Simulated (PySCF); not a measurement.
**How the numerical set-up moves the result for AtO**

Which parts of the numerical set-up matter for AtO? Each run edits the base script.

The runs use PySCF 2.14.0; method and basis as typed in the scripts.

3 further runs of the same task are left out: 1 for a known fault of the program, 2 that didn't finish.

### Step 1. Starting geometry

AtO: 2 atoms, charge 0, spin multiplicity 2.

Bond lengths: At1–O2 1.924 Å.

### Step 2. The base run

input.py

```python
from pyscf import gto, scf

mol = gto.M(
    atom='At 0 0 0; O 0 0 1.924',
    basis='jorge-dzp',
    charge=0,
    spin=1,
    verbose=4,
)
mf = scf.ROHF(mol)
mf.kernel()
mf.nuc_grad_method().kernel()
mf.dip_moment()
print('orbital energies (hartree):', mf.mo_energy[..., max(0, mol.nelec[1]-3):mol.nelec[0]+3].round(4))
```

Launch:

```console
$ OMP_NUM_THREADS=1 python input.py
```

Its log is not repeated here.

Base result: E(SCF) = -21326.972128 Eh, μ = 2.22 D, gradient on the second atom -0.0662 Eh/bohr.

No relativity is included for the heavy element. The bond length is a typed value, not an optimised one.

### Step 3. Spin-free X2C on

Edit 1 changes spin-free X2C: off → on.

input.py, as its differences from that of step 2:

```diff
@@ -10,2 +10,3 @@
 mf = scf.ROHF(mol)
+mf = mf.sfx2c1e()
 mf.kernel()
```

Launch:

```console
$ OMP_NUM_THREADS=1 python input.py
```

The log of the run, shortened:

```text
[lines on the frontier levels of each cycle are left out]
PySCF version 2.14.0

[INPUT] verbose = 4
[INPUT] num. atoms = 2
[INPUT] num. electrons = 93
[INPUT] charge = 0
[INPUT] spin (= nelec alpha-beta = 2S) = 1
[INPUT] symmetry False subgroup None
[INPUT] Mole.unit = angstrom
[INPUT] Symbol           X                Y                Z      unit          X                Y                Z       unit  Magmom
[INPUT]  1 At     0.000000000000   0.000000000000   0.000000000000 AA    0.000000000000   0.000000000000   0.000000000000 Bohr   0.0
[INPUT]  2 O      0.000000000000   0.000000000000   1.924000000000 AA    0.000000000000   0.000000000000   3.635833063663 Bohr   0.0

nuclear repulsion = 187.027288682744
number of shells = 28
number of NR pGTOs = 177
number of NR cGTOs = 78
basis = jorge-dzp
ecp = {}

******** <class 'pyscf.x2c.sfx2c1e.sfX2C1eROHF'> ********
method = sfX2C1eROHF
initial guess = minao
damping factor = 0
level_shift factor = 0
DIIS = <class 'pyscf.scf.diis.CDIIS'>
diis_start_cycle = 1
diis_space = 8
diis_damp = 0
SCF conv_tol = 1e-09
SCF conv_tol_grad = None
SCF max_cycles = 50
direct_scf = True
direct_scf_tol = 1e-13
num. doubly occ = 46  num. singly occ = 1

******** <class 'pyscf.x2c.sfx2c1e.SpinFreeX2CHelper'> ********
approx = 1e
xuncontract = 1
Set gradient conv threshold to 3.16228e-05
init E= -22349.1984503142
cycle= 1 E= -22490.2727234103  delta_E= -141  |g|= 2.14  |ddm|= 3.07
cycle= 2 E= -22490.325480579  delta_E= -0.0528  |g|= 0.452  |ddm|= 0.98
cycle= 3 E= -22490.3217811223  delta_E= 0.0037  |g|= 0.399  |ddm|= 0.512
cycle= 4 E= -22490.3695529739  delta_E= -0.0478  |g|= 0.128  |ddm|= 0.391
cycle= 5 E= -22490.3775963196  delta_E= -0.00804  |g|= 0.0872  |ddm|= 0.14
cycle= 6 E= -22490.3860678519  delta_E= -0.00847  |g|= 0.0549  |ddm|= 0.226
cycle= 7 E= -22490.3816085008  delta_E= 0.00446  |g|= 0.0443  |ddm|= 0.169
cycle= 8 E= -22490.3881200344  delta_E= -0.00651  |g|= 0.00405  |ddm|= 0.238
cycle= 9 E= -22490.388118086  delta_E= 1.95e-06  |g|= 0.00337  |ddm|= 0.00445
cycle= 10 E= -22490.3881410751  delta_E= -2.3e-05  |g|= 0.000663  |ddm|= 0.0161
cycle= 11 E= -22490.3881410156  delta_E= 5.95e-08  |g|= 0.00058  |ddm|= 0.00545
cycle= 12 E= -22490.3881418872  delta_E= -8.72e-07  |g|= 0.000183  |ddm|= 0.00365
cycle= 13 E= -22490.3881419732  delta_E= -8.6e-08  |g|= 4.02e-05  |ddm|= 0.00105
cycle= 14 E= -22490.3881419776  delta_E= -4.39e-09  |g|= 3.64e-06  |ddm|= 0.000174
cycle= 15 E= -22490.3881419776  delta_E= -4.37e-11  |g|= 2.21e-07  |ddm|= 1.65e-05
Extra cycle  E= -22490.3881419776  delta_E= -2.91e-11  |g|= 2.1e-07  |ddm|= 6.25e-07
converged SCF energy = -22490.3881419776

******** <class 'pyscf.grad.rohf.Gradients'> for <class 'pyscf.x2c.sfx2c1e.sfX2C1eROHF'> ********
unit = Eh/Bohr
--------------- sfX2C1eROHF gradients ---------------
         x                y                z
0 At     0.0000000000    -0.0000000000     0.0523161401
1 O    -0.0000000000     0.0000000000    -0.0523161401
----------------------------------------------
Dipole moment(X, Y, Z, Debye):  0.00000, -0.00000, -2.16169
orbital energies (hartree): [-0.5449 -0.4223 -0.3661 -0.2414  0.0605  0.4131  0.4267]
```

Wall time 8.3 s (1 thread of Intel Xeon 6975P-C, shared host).

This run: E(SCF) = -22490.388142 Eh, 15 cycles, μ = 2.16 D, gradient on the second atom -0.0523 Eh/bohr.

### Step 4. Cartesian functions on

Edit 2 changes Cartesian functions: off → on.

input.py, as its differences from that of step 2:

```diff
@@ -7,2 +7,3 @@
     spin=1,
+    cart=True,
     verbose=4,
```

Launch:

```console
$ OMP_NUM_THREADS=1 python input.py
```

The log of the run, shortened:

```text
[lines on the frontier levels of each cycle are left out]
[... 9 set-up lines left out, the same as in an earlier log ...]
[INPUT] Cartesian GTO integrals (6d 10f)
[... 6 set-up lines left out, the same as in an earlier log ...]
number of NR pGTOs = 202
number of NR cGTOs = 89
[... 3 set-up lines left out, the same as in an earlier log ...]
******** <class 'pyscf.scf.rohf.ROHF'> ********
method = ROHF
[... 14 set-up lines left out, the same as in an earlier log ...]
init E= -20409.7924737383
cycle= 1 E= -21328.0362383874  delta_E= -918  |g|= 11.1  |ddm|= 31.1
cycle= 2 E= -21328.2054388128  delta_E= -0.169  |g|= 1.33  |ddm|= 1.98
cycle= 3 E= -21327.9875020415  delta_E= 0.218  |g|= 1.38  |ddm|=  2.3
cycle= 4 E= -21328.4173681896  delta_E= -0.43  |g|= 0.34  |ddm|=  1.7
cycle= 5 E= -21328.4449527183  delta_E= -0.0276  |g|= 0.135  |ddm|= 0.24
cycle= 6 E= -21328.4545856137  delta_E= -0.00963  |g|= 0.0859  |ddm|= 0.225
cycle= 7 E= -21328.4580565073  delta_E= -0.00347  |g|= 0.032  |ddm|= 0.13
cycle= 8 E= -21328.4586084057  delta_E= -0.000552  |g|= 0.0181  |ddm|= 0.0814
cycle= 9 E= -21328.458737415  delta_E= -0.000129  |g|= 0.00262  |ddm|= 0.027
cycle= 10 E= -21328.4587420444  delta_E= -4.63e-06  |g|= 0.00081  |ddm|= 0.00885
cycle= 11 E= -21328.4587429126  delta_E= -8.68e-07  |g|= 0.0002  |ddm|= 0.00317
cycle= 12 E= -21328.4587429434  delta_E= -3.08e-08  |g|= 8.57e-05  |ddm|= 0.000513
cycle= 13 E= -21328.458742946  delta_E= -2.52e-09  |g|= 1.4e-05  |ddm|= 0.000134
cycle= 14 E= -21328.458742946  delta_E= -8.73e-11  |g|= 3.24e-06  |ddm|= 6.32e-05
Extra cycle  E= -21328.4587429462  delta_E= -1.06e-10  |g|= 5.38e-06  |ddm|= 1.62e-05
converged SCF energy = -21328.4587429462

******** <class 'pyscf.grad.rohf.Gradients'> for <class 'pyscf.scf.rohf.ROHF'> ********
unit = Eh/Bohr
--------------- ROHF gradients ---------------
         x                y                z
0 At     0.0000000000    -0.0000000000     0.0667839093
1 O    -0.0000000000     0.0000000000    -0.0667839093
----------------------------------------------
Dipole moment(X, Y, Z, Debye):  0.00000, -0.00000, -2.19750
orbital energies (hartree): [-0.5471 -0.4228 -0.3643 -0.2446  0.0517  0.3779  0.4426]
```

It took 8.2 s on 1 thread of Intel Xeon 6975P-C, shared host.

Result: E(SCF) = -21328.458743 Eh (-40.4528 eV from the base), 14 cycles, μ = 2.20 D, gradient on the second atom -0.0668 Eh/bohr.

### Step 5. Jorge-dzp-dkh (X2C on)

Edit 3 changes basis set: jorge-dzp → jorge-dzp-dkh; spin-free X2C: off → on.

input.py, as its differences from that of step 2:

```diff
@@ -4,3 +4,3 @@
     atom='At 0 0 0; O 0 0 1.924',
-    basis='jorge-dzp',
+    basis='jorge-dzp-dkh',
     charge=0,
@@ -10,2 +10,3 @@
 mf = scf.ROHF(mol)
+mf = mf.sfx2c1e()
 mf.kernel()
```

Launch:

```console
$ OMP_NUM_THREADS=1 python input.py
```

The log of the run, shortened:

```text
[lines on the frontier levels of each cycle are left out]
[... 15 set-up lines left out, the same as in an earlier log ...]
number of NR pGTOs = 175
[... 1 set-up line left out, the same as in an earlier log ...]
basis = jorge-dzp-dkh
[... 22 set-up lines left out, the same as in an earlier log ...]
init E= -22926.2013710663
cycle= 1 E= -22931.2935370944  delta_E= -5.09  |g|= 0.577  |ddm|= 1.69
cycle= 2 E= -22931.285150992  delta_E= 0.00839  |g|= 0.642  |ddm|= 0.825
cycle= 3 E= -22931.3713002491  delta_E= -0.0861  |g|= 0.0782  |ddm|= 0.475
cycle= 4 E= -22931.3814359974  delta_E= -0.0101  |g|= 0.108  |ddm|= 0.195
cycle= 5 E= -22931.3905632537  delta_E= -0.00913  |g|= 0.0979  |ddm|= 0.162
cycle= 6 E= -22931.3977779532  delta_E= -0.00721  |g|= 0.0696  |ddm|= 0.146
cycle= 7 E= -22931.4026686195  delta_E= -0.00489  |g|= 0.0091  |ddm|= 0.189
cycle= 8 E= -22931.4026677864  delta_E= 8.33e-07  |g|= 0.0073  |ddm|= 0.059
cycle= 9 E= -22931.4020596893  delta_E= 0.000608  |g|= 0.0153  |ddm|= 0.106
cycle= 10 E= -22931.4027125605  delta_E= -0.000653  |g|= 0.00515  |ddm|= 0.0522
cycle= 11 E= -22931.40278645  delta_E= -7.39e-05  |g|= 0.000295  |ddm|= 0.0232
cycle= 12 E= -22931.4027865524  delta_E= -1.02e-07  |g|= 0.000107  |ddm|= 0.00134
cycle= 13 E= -22931.4027865785  delta_E= -2.6e-08  |g|= 2.1e-05  |ddm|= 0.000548
cycle= 14 E= -22931.4027865795  delta_E= -1.04e-09  |g|= 1.08e-06  |ddm|= 9.45e-05
cycle= 15 E= -22931.4027865795  delta_E= -2.18e-11  |g|= 2.31e-07  |ddm|= 3.69e-06
Extra cycle  E= -22931.4027865795  delta_E=    0  |g|= 9.42e-08  |ddm|= 5.68e-07
converged SCF energy = -22931.4027865795

******** <class 'pyscf.grad.rohf.Gradients'> for <class 'pyscf.x2c.sfx2c1e.sfX2C1eROHF'> ********
unit = Eh/Bohr
--------------- sfX2C1eROHF gradients ---------------
         x                y                z
0 At     0.0000000000    -0.0000000000     0.0574607834
1 O    -0.0000000000     0.0000000000    -0.0574607834
----------------------------------------------
Dipole moment(X, Y, Z, Debye): -0.00000,  0.00000, -2.35798
orbital energies (hartree): [-0.5437 -0.4197 -0.3644 -0.2384  0.0609  0.3797  0.4347]
```

It took 7.9 s on 1 thread of Intel Xeon 6975P-C, shared host.

This run: E(SCF) = -22931.402787 Eh, 15 cycles, μ = 2.36 D, gradient on the second atom -0.0575 Eh/bohr.

### Step 6. Comparison

```csv
run,E(SCF) (hartree),from base (eV),cycles,SCF dipole (D),functions
base,-21326.972128,0,16,2.22,78
spin-free X2C on,-22490.388142,-31658.1625,15,2.16,78
Cartesian functions on,-21328.458743,-40.4528,14,2.20,89
jorge-dzp-dkh (X2C on),-22931.402787,not comparable,15,2.36,78
```

Wall time on 1 thread of Intel Xeon 6975P-C, shared host, start-up included: base 8.5 s; spin-free X2C on 8.3 s; Cartesian functions on 8.2 s; jorge-dzp-dkh (X2C on) 7.9 s.

Of the runs whose energies can be compared, “spin-free X2C on” moves the SCF energy most (-31658.163 eV). Scalar relativity lowers the total energy by 31658.16 eV, nearly all of it in the inner shells; a basis contracted without relativity catches only part of it.
